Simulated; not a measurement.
# RbCaOs3: a trial structure relaxed

Where does RbCaOs3 go from the start given, cubic perovskite type (Pm-3m, No. 221)?

Method: DFT PBE, scalar-relativistic, plane waves, PAW.

## Step 1: The system as given

Symmetry: Pm-3m, No. 221, cubic system. The conventional cell has a = 4.695 Å, b = 4.695 Å, c = 4.695 Å, α = 90.00°, β = 90.00°, γ = 90.00°. Rb (site symmetry m-3m) is surrounded by 12 Os at 3.32 Å. Ca (site symmetry m-3m) has 6 Os at 2.35 Å as nearest neighbours. Os (site symmetry 4/mmm) is surrounded by 2 Ca at 2.35 Å.

Structure file:

```
Rb Ca Os
1.0
     4.69522    0.00000    0.00000
     0.00000    4.69522    0.00000
     0.00000    0.00000    4.69522
Rb Ca Os
1 1 3
Cartesian
  0.0000 0.0000 0.0000
  2.3476 2.3476 2.3476
  0.0000 2.3476 2.3476
  2.3476 0.0000 2.3476
  2.3476 2.3476 0.0000
```

## Step 2: Quick check of gap, pressure and forces

input.yaml reads:

```yaml
crystal:
  lattice:
    - [4.6952154053, 0.0, 0.0]
    - [0.0, 4.6952154053, 0.0]
    - [0.0, 0.0, 4.6952154053]
  atoms:
    - { symbol: Rb, position: [0.0, 0.0, 0.0] }
    - { symbol: Ca, position: [0.5, 0.5, 0.5] }
    - { symbol: Os, position: [0.0, 0.5, 0.5] }
    - { symbol: Os, position: [0.5, 0.0, 0.5] }
    - { symbol: Os, position: [0.5, 0.5, 0.0] }
basis:
  ecutwfc: 420
kpoints:
  mp_grid: { grid: [4, 4, 4] }
hamiltonian:
  xc: pbe
scf:
  occupations: { method: gaussian, width: 0.1 }
  lower_state_search: "off"
output:
  forces: true
  stress: true
  eigenvalues: true
```

Command:

```bash
> dft run input.yaml --threads 1 --pin off --max-ram 2560MiB --backend cpu --events-out ev --progress --plain --runs-dir out
```

Standard output (excerpt; [...] marks lines left out):

```text
Warning: RAYON_NUM_THREADS=1 ignored (pool sized by the plan → 1); use --threads N
[...]
Pseudopotentials: kind: paw
Pseudopotential: Rb, paw, valence charge 9, recommended cutoff 420 eV (normal), Rb.paw
Pseudopotential: Ca, paw, valence charge 10, recommended cutoff 420 eV (normal), Ca.paw
Pseudopotential: Os, paw, valence charge 16, recommended cutoff 420 eV (normal), Os.paw
Functional definition: PBE
[...]
Crystal: 5 atoms, lattice volume = 103.506 Å³
Basis set: ecut = 420 eV, 2007 PW (Γ), exchange–correlation on 64×64×64 points (8 copies of the dense FFT grid, shifted against one another)
Bands: 41, of which v1, the nominal top of the filled ones, is band 34 counted from 1 (33 counted from 0)
Symmetry: 48 space group operations
Space group: Pm-3m (ITA 221), of the structure as read, at distance tolerance 4.7e-5 Å
k-points: 10 of 64
[...]
SCF iter   1: F=—  HF=-39221.552106 eV  |F-HF|=—  |Δ(HF+E_count)|=         —  Δρ=1.58e-2  dr2=2.82e-1  ethr=1.77e-3  ⟨swp⟩=7.5  Hψ=1641  notcnv=0
[...]
SCF iter   8: F=-39221.468755 eV  HF=-39221.468755 eV  |F-HF|=1.93e-9  |Δ(HF+E_count)|=   5.67e-8  Δρ=4.89e-6  dr2=2.67e-8  ethr=1.49e-10  ⟨swp⟩=9.2  Hψ=1659  notcnv=0
[...]
SCF converged after 8 iterations
Free energy (F): -39221.468755 eV
[...]
E sigma→0 (E₀):  -39221.438137 eV
Entropy (-TS):   -0.061235 eV (-12.247 meV/atom)
Fermi energy:    13.351387 eV
[...]
--- Forces (eV/Å), atoms counted from 1 ---
  atom   1  Rb    -0.00000000    -0.00000000     0.00000000
  atom   2  Ca     0.00000000     0.00000000     0.00000000
  atom   3  Os     0.00000000     0.00000000     0.00000000
  atom   4  Os     0.00000000    -0.00000000     0.00000000
  atom   5  Os     0.00000000     0.00000000    -0.00000000
[...]
--- Stress (GPa, compression-positive) ---
       11.770721      -0.000000       0.000000
        0.000000      11.770721       0.000000
        0.000000       0.000000      11.770721
  P = ⅓ Tr σ = 11.7707 GPa (117.707 kbar)
--- Band table (eV; the first three rows and the last of 10) ---
[...]
```

Wall time 7.3 s (1 thread of AMD EPYC (Zen 3), shared host); peak memory 0.37 GiB.

Read-out: pressure 11.8 GPa, largest force 0.00 eV/Å, gap on this mesh none (metal). Stress or forces are large, so a loose relaxation on a coarse mesh comes first.

## Step 3: Coarse relaxation

input.yaml: that of step 2 with these lines changed.

```diff
@@ -24 +24,6 @@
   eigenvalues: true
+relax:
+  adjacent_minimum: "off"
+  f_tol: 0.04
+  max_steps: 70
+  cell: { stress_tol: 0.4 }
```

Command:

```bash
> dft run input.yaml --threads 1 --pin off --max-ram 2560MiB --backend cpu --events-out ev --progress --plain --runs-dir out
```

Standard output:

```text
Warning: RAYON_NUM_THREADS=1 ignored (pool sized by the plan → 1); use --threads N
Engine: dft, x86_64-unknown-linux-gnu
Pseudopotentials: kind: paw
Pseudopotential: Rb, paw, valence charge 9, recommended cutoff 420 eV (normal), Rb.paw
Pseudopotential: Ca, paw, valence charge 10, recommended cutoff 420 eV (normal), Ca.paw
Pseudopotential: Os, paw, valence charge 16, recommended cutoff 420 eV (normal), Os.paw
Functional definition: PBE
  parameter kappa = 0.804
  parameter beta = 0.06672455060314922
  exchange = pbe_x(kappa = kappa, mu = beta*pi^2/3)
  correlation = pbe_c(beta = beta)
Crystal: 5 atoms, lattice volume = 103.506 Å³
Basis set: ecut = 420 eV, 2007 PW (Γ), exchange–correlation on 64×64×64 points (8 copies of the dense FFT grid, shifted against one another)
Bands: 41, of which v1, the nominal top of the filled ones, is band 34 counted from 1 (33 counted from 0)
Symmetry: 48 space group operations
Space group: Pm-3m (ITA 221), of the structure as read, at distance tolerance 4.7e-5 Å
k-points: 10 of 64
Non-local potential: Rb, projectors of the file, l = 0: 3, l = 1: 2, l = 2: 2
Non-local potential: Ca, projectors of the file, l = 0: 3, l = 1: 2, l = 2: 2
Non-local potential: Os, projectors of the file, l = 0: 3, l = 1: 2, l = 2: 2, l = 3: 1
PAW form: soft (Blöchl's): semilocal exchange-correlation on the pseudo side does not see the compensation charge
PAW one-centre angular grid: Rb, 110 points (default); XC on 64 Gauss nodes
PAW one-centre angular grid: Ca, 110 points (default); XC on 64 Gauss nodes
PAW one-centre angular grid: Os, 590 points (default); XC on 64 Gauss nodes
Initial density: superposition of atomic densities (neutral atoms: chi_scale 0, normalization atom), corrected by the library's trained network
Initial wavefunctions: pseudopotential atomic-orbital guess
Functional: x = pbe(κ = 0.804, μ = 0.2195149727645171), c = pbe(β = 0.06672455060314922)
SCF iter   1: F=—  HF=-39221.552106 eV  |F-HF|=—  |Δ(HF+E_count)|=         —  Δρ=1.58e-2  dr2=2.82e-1  ethr=1.77e-3  ⟨swp⟩=7.5  Hψ=1641  notcnv=0
preconditioner: auto → Kerker (q_TF=auto, 2.538 Å⁻¹)  [metal: Δε(μ)=0.050 eV  Ē_g=7.746 eV  σ=0.100 eV  W_gap=0.28  n_scr=26 (ndim 8)  ℏωp=22.8 eV  f_vac=0.000  D(μ)=10.86/eV (n_scr^D=146)]
SCF iter   2: F=—  HF=-39221.498120 eV  |F-HF|=—  |Δ(HF+E_count)|=   5.40e-2  Δρ=7.58e-3  dr2=9.87e-2  ethr=4.20e-4  ⟨swp⟩=1.8  Hψ=507  notcnv=0  defer=6
SCF iter   3: F=—  HF=-39221.474425 eV  |F-HF|=—  |Δ(HF+E_count)|=   2.37e-2  Δρ=2.13e-3  dr2=1.61e-2  ethr=1.47e-4  ⟨swp⟩=2.1  Hψ=558  notcnv=0  defer=7
SCF iter   4: F=—  HF=-39221.469528 eV  |F-HF|=—  |Δ(HF+E_count)|=   4.90e-3  Δρ=9.55e-4  dr2=2.58e-3  ethr=2.41e-5  ⟨swp⟩=2.0  Hψ=523  notcnv=0  defer=7
SCF iter   5: F=—  HF=-39221.468726 eV  |F-HF|=—  |Δ(HF+E_count)|=   8.02e-4  Δρ=3.36e-4  dr2=1.07e-4  ethr=3.85e-6  ⟨swp⟩=2.0  Hψ=532  notcnv=0  defer=7
SCF iter   6: F=—  HF=-39221.468715 eV  |F-HF|=—  |Δ(HF+E_count)|=   1.03e-5  Δρ=7.46e-5  dr2=5.44e-6  ethr=1.60e-7  ⟨swp⟩=2.0  Hψ=547  notcnv=0  defer=7
SCF iter   7: F=—  HF=-39221.468755 eV  |F-HF|=—  |Δ(HF+E_count)|=   3.92e-5  Δρ=1.87e-5  dr2=3.65e-7  ethr=8.12e-9  ⟨swp⟩=2.1  Hψ=580  notcnv=0  defer=14
SCF iter   8: F=-39221.468755 eV  HF=-39221.468755 eV  |F-HF|=1.93e-9  |Δ(HF+E_count)|=   5.67e-8  Δρ=4.89e-6  dr2=2.67e-8  ethr=1.49e-10  ⟨swp⟩=9.2  Hψ=1659  notcnv=0
SCF 1 converged in 8 iterations: F = -39221.468755 eV  dr2 = 2.67e-8
relax step   1: F+E_penalty+E_count = -39221.46875470 eV  Δ(F+E_penalty+E_count) = +0.000e0 eV  max|allowed force component| = 4.596e-29 eV/Å  Δτ_max = 0.0000 Å  P = +11.771 GPa  Ω = 103.506 Å³  (8 SCF iters, dr2 threshold 1.00e-7 eV, accepted)
Crystal: 5 atoms, lattice volume = 117.539 Å³
Basis set: ecut = 420 eV, 2325 PW (Γ), exchange–correlation on 64×64×64 points (8 copies of the dense FFT grid, shifted against one another)
Initial density: handed on by an earlier stage of this run
Initial wavefunctions: those handed on with the density
iter 1 solved again at ethr=4.77e-4 eV; its pass at ethr=3.10e-3 eV (dr2=3.20e-1 eV) is discarded
SCF iter   1: F=—  HF=-39222.103737 eV  |F-HF|=—  |Δ(HF+E_count)|=         —  Δρ=1.05e-2  dr2=3.27e-1  ethr=4.77e-4  ⟨swp⟩=1.0  Hψ=1849  notcnv=0
preconditioner: auto → Kerker (q_TF=auto, 2.484 Å⁻¹)  [metal: Δε(μ)=0.030 eV  Ē_g=7.228 eV  σ=0.100 eV  W_gap=0.17  n_scr=26 (ndim 8)  ℏωp=21.4 eV  f_vac=0.000  D(μ)=14.24/eV (n_scr^D=202)]
SCF iter   2: F=—  HF=-39222.044479 eV  |F-HF|=—  |Δ(HF+E_count)|=   5.93e-2  Δρ=5.58e-3  dr2=8.71e-2  ethr=4.77e-4  ⟨swp⟩=2.0  Hψ=565  notcnv=0
SCF iter   3: F=—  HF=-39222.023876 eV  |F-HF|=—  |Δ(HF+E_count)|=   2.06e-2  Δρ=1.79e-3  dr2=1.19e-2  ethr=1.30e-4  ⟨swp⟩=2.0  Hψ=552  notcnv=0
SCF iter   4: F=—  HF=-39222.020916 eV  |F-HF|=—  |Δ(HF+E_count)|=   2.96e-3  Δρ=8.22e-4  dr2=1.46e-3  ethr=1.78e-5  ⟨swp⟩=2.0  Hψ=506  notcnv=0
SCF iter   5: F=—  HF=-39222.020546 eV  |F-HF|=—  |Δ(HF+E_count)|=   3.70e-4  Δρ=4.26e-4  dr2=3.16e-4  ethr=2.18e-6  ⟨swp⟩=2.0  Hψ=504  notcnv=0
SCF iter   6: F=—  HF=-39222.020522 eV  |F-HF|=—  |Δ(HF+E_count)|=   2.44e-5  Δρ=9.97e-5  dr2=1.60e-5  ethr=4.72e-7  ⟨swp⟩=2.0  Hψ=552  notcnv=0
SCF iter   7: F=—  HF=-39222.020520 eV  |F-HF|=—  |Δ(HF+E_count)|=   2.06e-6  Δρ=2.46e-5  dr2=8.49e-7  ethr=2.39e-8  ⟨swp⟩=2.0  Hψ=576  notcnv=0
SCF iter   8: F=-39222.020520 eV  HF=-39222.020520 eV  |F-HF|=1.91e-8  |Δ(HF+E_count)|=   1.15e-7  Δρ=6.81e-6  dr2=6.79e-8  ethr=7.46e-10  ⟨swp⟩=5.5  Hψ=1542  notcnv=0
SCF 2 converged in 8 iterations: F = -39222.020520 eV  dr2 = 6.79e-8
relax step   2: F+E_penalty+E_count = -39222.02051994 eV  Δ(F+E_penalty+E_count) = -5.518e-1 eV  max|allowed force component| = 2.027e-29 eV/Å  Δτ_max = 0.0000 Å  P = +2.109 GPa  Ω = 117.539 Å³  energy of the carried Pulay correction = -2.235e-3 eV  (8 SCF iters, dr2 threshold 5.00e-7 eV, accepted)
Crystal: 5 atoms, lattice volume = 121.120 Å³
Basis set: ecut = 420 eV, 2373 PW (Γ), exchange–correlation on 64×64×64 points (8 copies of the dense FFT grid, shifted against one another)
iter 1 solved again at ethr=2.21e-5 eV; its pass at ethr=3.10e-3 eV (dr2=1.48e-2 eV) is discarded
SCF iter   1: F=—  HF=-39222.053206 eV  |F-HF|=—  |Δ(HF+E_count)|=         —  Δρ=2.48e-3  dr2=1.53e-2  ethr=2.21e-5  ⟨swp⟩=1.0  Hψ=1797  notcnv=0
preconditioner: auto → Kerker (q_TF=auto, 2.472 Å⁻¹)  [metal: Δε(μ)=0.028 eV  Ē_g=7.189 eV  σ=0.100 eV  W_gap=0.16  n_scr=26 (ndim 8)  ℏωp=21.1 eV  f_vac=0.000  D(μ)=16.61/eV (n_scr^D=250)]
SCF iter   2: F=—  HF=-39222.050470 eV  |F-HF|=—  |Δ(HF+E_count)|=   2.74e-3  Δρ=1.41e-3  dr2=3.57e-3  ethr=2.21e-5  ⟨swp⟩=2.0  Hψ=466  notcnv=0
SCF iter   3: F=—  HF=-39222.049660 eV  |F-HF|=—  |Δ(HF+E_count)|=   8.10e-4  Δρ=3.64e-4  dr2=5.14e-4  ethr=5.33e-6  ⟨swp⟩=2.0  Hψ=503  notcnv=0
SCF iter   4: F=—  HF=-39222.049560 eV  |F-HF|=—  |Δ(HF+E_count)|=   1.00e-4  Δρ=2.34e-4  dr2=9.21e-5  ethr=7.67e-7  ⟨swp⟩=2.0  Hψ=466  notcnv=0
SCF iter   5: F=—  HF=-39222.049662 eV  |F-HF|=—  |Δ(HF+E_count)|=   1.02e-4  Δρ=8.69e-5  dr2=1.81e-5  ethr=1.37e-7  ⟨swp⟩=2.0  Hψ=499  notcnv=0
SCF iter   6: F=—  HF=-39222.049658 eV  |F-HF|=—  |Δ(HF+E_count)|=   3.89e-6  Δρ=2.34e-5  dr2=1.30e-6  ethr=2.71e-8  ⟨swp⟩=2.0  Hψ=533  notcnv=0
SCF iter   7: F=-39222.049658 eV  HF=-39222.049658 eV  |F-HF|=1.12e-8  |Δ(HF+E_count)|=   2.41e-7  Δρ=6.90e-6  dr2=7.40e-8  ethr=7.46e-10  ⟨swp⟩=6.0  Hψ=1548  notcnv=0
SCF 3 converged in 7 iterations: F = -39222.049658 eV  dr2 = 7.40e-8
relax step   3: F+E_penalty+E_count = -39222.04965811 eV  Δ(F+E_penalty+E_count) = -2.914e-2 eV  max|allowed force component| = 1.139e-29 eV/Å  Δτ_max = 0.0000 Å  P = +0.587 GPa  Ω = 121.120 Å³  energy of the carried Pulay correction = -2.761e-3 eV  (7 SCF iters, dr2 threshold 5.00e-7 eV, accepted)
Crystal: 5 atoms, lattice volume = 122.745 Å³
iter 1 solved again at ethr=4.36e-6 eV; its pass at ethr=3.10e-3 eV (dr2=2.92e-3 eV) is discarded
SCF iter   1: F=—  HF=-39222.052785 eV  |F-HF|=—  |Δ(HF+E_count)|=         —  Δρ=1.11e-3  dr2=2.98e-3  ethr=4.36e-6  ⟨swp⟩=1.0  Hψ=1789  notcnv=0
preconditioner: auto → Kerker (q_TF=auto, 2.466 Å⁻¹)  [metal: Δε(μ)=0.034 eV  Ē_g=7.159 eV  σ=0.100 eV  W_gap=0.19  n_scr=26 (ndim 8)  ℏωp=20.9 eV  f_vac=0.000  D(μ)=17.18/eV (n_scr^D=250)]
SCF iter   2: F=—  HF=-39222.052249 eV  |F-HF|=—  |Δ(HF+E_count)|=   5.37e-4  Δρ=6.33e-4  dr2=6.74e-4  ethr=4.36e-6  ⟨swp⟩=1.9  Hψ=459  notcnv=0
SCF iter   3: F=—  HF=-39222.052096 eV  |F-HF|=—  |Δ(HF+E_count)|=   1.52e-4  Δρ=1.64e-4  dr2=1.01e-4  ethr=1.01e-6  ⟨swp⟩=2.0  Hψ=502  notcnv=0
SCF iter   4: F=—  HF=-39222.052224 eV  |F-HF|=—  |Δ(HF+E_count)|=   1.27e-4  Δρ=9.71e-5  dr2=1.86e-5  ethr=1.50e-7  ⟨swp⟩=2.0  Hψ=462  notcnv=0
SCF iter   5: F=—  HF=-39222.052219 eV  |F-HF|=—  |Δ(HF+E_count)|=   4.46e-6  Δρ=3.18e-5  dr2=3.12e-6  ethr=2.78e-8  ⟨swp⟩=2.0  Hψ=499  notcnv=0
SCF iter   6: F=-39222.052218 eV  HF=-39222.052219 eV  |F-HF|=1.64e-7  |Δ(HF+E_count)|=   6.72e-7  Δρ=1.02e-5  dr2=3.01e-7  ethr=7.46e-10  ⟨swp⟩=3.8  Hψ=1589  notcnv=0
SCF 4 converged in 6 iterations: F = -39222.052218 eV  dr2 = 3.01e-7
relax step   4: F+E_penalty+E_count = -39222.05221843 eV  Δ(F+E_penalty+E_count) = -2.560e-3 eV  max|allowed force component| = 1.457e-29 eV/Å  Δτ_max = 0.0000 Å  P = -0.028 GPa  Ω = 122.745 Å³  energy of the carried Pulay correction = -2.994e-3 eV  (6 SCF iters, dr2 threshold 5.00e-7 eV, accepted)
Basis set: ecut = 420 eV, 2373 PW (Γ), exchange–correlation on 72×72×72 points (8 copies of the dense FFT grid, shifted against one another)
Initial wavefunctions: pseudopotential atomic-orbital guess (no wavefunctions were taken with the density)
iter 1 solved again at ethr=1.14e-6 eV; its pass at ethr=3.10e-3 eV (dr2=7.65e-4 eV) is discarded
SCF iter   1: F=—  HF=-39222.052944 eV  |F-HF|=—  |Δ(HF+E_count)|=         —  Δρ=8.09e-4  dr2=2.85e-5  ethr=1.14e-6  ⟨swp⟩=2.8  Hψ=2560  notcnv=0
preconditioner: auto → Kerker (q_TF=auto, 2.466 Å⁻¹)  [metal: Δε(μ)=0.035 eV  Ē_g=7.166 eV  σ=0.100 eV  W_gap=0.20  n_scr=26 (ndim 8)  ℏωp=20.9 eV  f_vac=0.000  D(μ)=17.27/eV (n_scr^D=250)]
SCF iter   2: F=—  HF=-39222.056271 eV  |F-HF|=—  |Δ(HF+E_count)|=   3.33e-3  Δρ=4.10e-4  dr2=6.40e-6  ethr=4.25e-8  ⟨swp⟩=2.0  Hψ=546  notcnv=0
SCF iter   3: F=—  HF=-39222.057412 eV  |F-HF|=—  |Δ(HF+E_count)|=   1.14e-3  Δρ=3.85e-5  dr2=2.15e-7  ethr=9.55e-9  ⟨swp⟩=2.1  Hψ=558  notcnv=0
SCF iter   4: F=—  HF=-39222.057428 eV  |F-HF|=—  |Δ(HF+E_count)|=   1.59e-5  Δρ=6.40e-6  dr2=8.31e-8  ethr=3.22e-10  ⟨swp⟩=2.1  Hψ=594  notcnv=0
SCF iter   5: F=—  HF=-39222.057428 eV  |F-HF|=—  |Δ(HF+E_count)|=   9.82e-9  Δρ=2.93e-6  dr2=2.75e-8  ethr=1.24e-10  ⟨swp⟩=1.2  Hψ=431  notcnv=0
SCF iter   6: F=-39222.057428 eV  HF=-39222.057428 eV  |F-HF|=7.49e-10  |Δ(HF+E_count)|=   3.67e-9  Δρ=8.68e-7  dr2=2.08e-9  ethr=4.78e-12  ⟨swp⟩=3.0  Hψ=1561  notcnv=0
SCF 5 converged in 6 iterations: F = -39222.057428 eV  dr2 = 2.08e-9
relax step   5: F+E_penalty+E_count = -39222.05742821 eV  Δ(F+E_penalty+E_count) = -5.210e-3 eV  max|allowed force component| = 2.613e-29 eV/Å  Δτ_max = 0.0000 Å  P = +0.065 GPa  Ω = 122.745 Å³  stress off target by 6.55e-2 GPa  SCF on the basis re-selected at this cell (its energy is not comparable with the rows above)  (6 SCF iters)
basis re-selected at this cell: Δ(F+E_penalty+E_count) = -5.210e-3 eV, ΔP = +0.093 GPa vs the last step (what re-selecting the basis moved, of the pressure what is left beyond the Pulay correction that the steps carried, after the strain that the cell walked since its last selection, with what the two solves' SCF thresholds leave and, on support functions, any second-order correction that the steps lacked; it is no measure of the basis error at this ecutwfc). The dense FFT grid was sized anew with the basis: this SCF ran on 36×36×36 points, the steps before it on 32×32×32, so part of this shift can come from that change (see relax.cell in the input reference). This SCF's stress stands 6.55e-2 GPa from its target on what of the cell is left free (relax.cell.stress_tol is 4.00e-1 GPa) and its largest allowed force component is 2.61e-29 eV/Å (relax.f_tol is 4.00e-2 eV/Å): within both
SCF converged after 6 iterations
Free energy (F): -39222.057428 eV
Harris-Foulkes:  -39222.057428 eV  (|F-HF|=7.49e-10)
Internal energy: -39221.971094 eV  (E = F + TS)
E sigma→0 (E₀):  -39222.014261 eV
Entropy (-TS):   -0.086334 eV (-17.267 meV/atom)
Fermi energy:    10.570966 eV
--- Per-component energies (eV) ---
  E_band       = -936.112794
  E_kinetic    = 2175.102251
  E_local      = -6114.239449  (includes V_loc(G=0)·N_el)
  E_nonlocal   = 234.686840
  E_hartree    = 2325.812801
  E_xc         = -1061.215376
  E_vxc        = -1150.742115  (∫ρ·V_xc dr)
  E_paw        = -30513.342586  (= ΣΔE_a)
  E_vpaw       = -732.547571  (= ΣTr[D̂ρ^β])
  E_aug_tail   = -0.000202  (compensation charges beyond the density's cutoff)
  E_ewald      = -6268.775374
  E_smearing   = -0.086334  (= −TS)
  E_closure    = 0.000000  (closes the sum)
  Σ components = -39222.057428   (vs F -39222.057428, Δ=0.00e0)
--- Forces (eV/Å), atoms counted from 1 ---
  atom   1  Rb     0.00000000     0.00000000     0.00000000
  atom   2  Ca     0.00000000    -0.00000000    -0.00000000
  atom   3  Os     0.00000000     0.00000000     0.00000000
  atom   4  Os     0.00000000     0.00000000     0.00000000
  atom   5  Os    -0.00000000    -0.00000000    -0.00000000
  max |Σ_I F_I| component: 1.50e-29 eV/Å
--- Stress (GPa, compression-positive) ---
        0.065492      -0.000000      -0.000000
       -0.000000       0.065492      -0.000000
       -0.000000      -0.000000       0.065492
  P = ⅓ Tr σ = 0.0655 GPa (0.655 kbar)
--- Band table (eV; the first three rows and the last of 10) ---
  k-point 0: bands = ["-74.4113", "-74.4093", "-74.4093", "-34.0012", "-34.0012", "-34.0012", "-33.8286", "-33.8286", "-33.8286", "-33.8263", "-33.8263", "-33.8263", "-27.4858", "-14.6076", "-8.7684", "-8.7684", "-8.7684", "1.1553", "1.1553", "1.1553", "5.9703", "7.8054", "7.8054", "7.8054", "8.3941", "8.3941", "9.0288", "9.0433", "9.0433", "10.2844", "10.2844", "10.2844", "11.3399", "11.3399", "11.3399", "11.4139", "12.8002", "12.8002", "13.7611", "13.7611", "13.7611"]
  k-point 1: bands = ["-74.4111", "-74.4095", "-74.4093", "-34.0070", "-34.0005", "-34.0005", "-33.8302", "-33.8287", "-33.8287", "-33.8269", "-33.8269", "-33.8264", "-27.4630", "-14.6058", "-8.8893", "-8.7731", "-8.7731", "1.0510", "1.1464", "1.1464", "6.5229", "7.8745", "8.1641", "8.1641", "8.5401", "8.6555", "9.1286", "9.1492", "9.6100", "10.1653", "10.3618", "10.3618", "10.6293", "10.6293", "11.0948", "11.1872", "11.3405", "12.6820", "14.1915", "14.1915", "14.9875"]
  k-point 2: bands = ["-74.4106", "-74.4100", "-74.4093", "-34.0129", "-33.9998", "-33.9998", "-33.8317", "-33.8289", "-33.8289", "-33.8275", "-33.8275", "-33.8265", "-27.4402", "-14.6039", "-9.0071", "-8.7778", "-8.7778", "0.9539", "1.1376", "1.1376", "7.3835", "7.9506", "8.3427", "8.8353", "8.8353", "8.8505", "9.2715", "9.5905", "9.6526", "9.6526", "9.9021", "10.0399", "10.4575", "10.5115", "10.5115", "10.7275", "11.3410", "12.5838", "14.4651", "14.4651", "15.6552"]
  k-point 9: bands = ["-74.4100", "-74.4100", "-74.4100", "-34.0895", "-33.9738", "-33.9738", "-33.8453", "-33.8453", "-33.8453", "-33.8127", "-33.8127", "-33.8127", "-27.3507", "-14.6002", "-9.0266", "-9.0266", "-9.0266", "1.0705", "1.0705", "1.0705", "8.1173", "8.1173", "8.1173", "9.0110", "9.5133", "9.5133", "9.5133", "10.5011", "10.5011", "10.5011", "10.6527", "10.6527", "11.2605", "11.2605", "11.2605", "11.9448", "11.9448", "11.9448", "12.3054", "12.5031", "12.5031"]
--- Relaxed structure (4 steps of the walk, 4 accepted, 1 SCFs on fresh bases) ---
  F+E_penalty+E_count = -39222.05742821 eV   max|allowed force component| = 2.613e-29 eV/Å   (the final SCF, on the basis selected at the relaxed cell)
  cell:  # Å, volume = 122.7454 Å³
    - [4.969756054037065, -3.209883240645393e-34, 7.0617431294198645e-34]
    - [7.0617431294198645e-34, 4.969756054037064, 6.419766481290785e-35]
    - [6.419766481290785e-35, 6.419766481290785e-35, 4.969756054037065]
  atoms:
    - { symbol: Rb, position: [2.2560444579926322e-35, 5.2341940549522895e-36, -4.110444637448385e-35] }
    - { symbol: Ca, position: [0.5, 0.5, 0.5] }
    - { symbol: Os, position: [2.2560444579683817e-35, 0.5, 0.5] }
    - { symbol: Os, position: [0.5, 1.207069241243382e-35, 0.5] }
    - { symbol: Os, position: [0.5, 0.5, 2.042403884303875e-35] }
```

Run time: 29 s. Hardware: 1 thread of AMD EPYC (Zen 3), shared host; peak memory 0.42 GiB.

Step by step:

| step | E - E(step 1) (eV/cell) | largest force component (eV/Å) | pressure (GPa) | volume (Å³) |
| --- | --- | --- | --- | --- |
| 1 | 0.0000 | 0.0000 | 11.77 | 103.51 |
| 2 | -0.5518 | 0.0000 | 2.11 | 117.54 |
| 3 | -0.5809 | 0.0000 | 0.59 | 121.12 |
| 4 | -0.5835 | 0.0000 | -0.03 | 122.75 |
| 5 | -0.5887 | 0.0000 | 0.07 | 122.75 |

Step 1 is the start. Step 5 repeats the geometry before it on a plane-wave basis chosen anew for that cell, so its energy need not be comparable with the rows above.

|  | before | after | change |
| --- | --- | --- | --- |
| a (Å) | 4.695 | 4.970 | +5.8 % |
| b (Å) | 4.695 | 4.970 | +5.8 % |
| c (Å) | 4.695 | 4.970 | +5.8 % |
| volume (Å³/atom) | 20.70 | 24.55 | +18.6 % |
| shortest distance (Å) | 2.348 | 2.485 | +5.8 % |
| space group (0.01 Å) | Pm-3m | Pm-3m | same |

Forces and stress were held to the start's 48 operations: a distortion of lower symmetry was not tested.

(Part 1 of 2 ends here.)
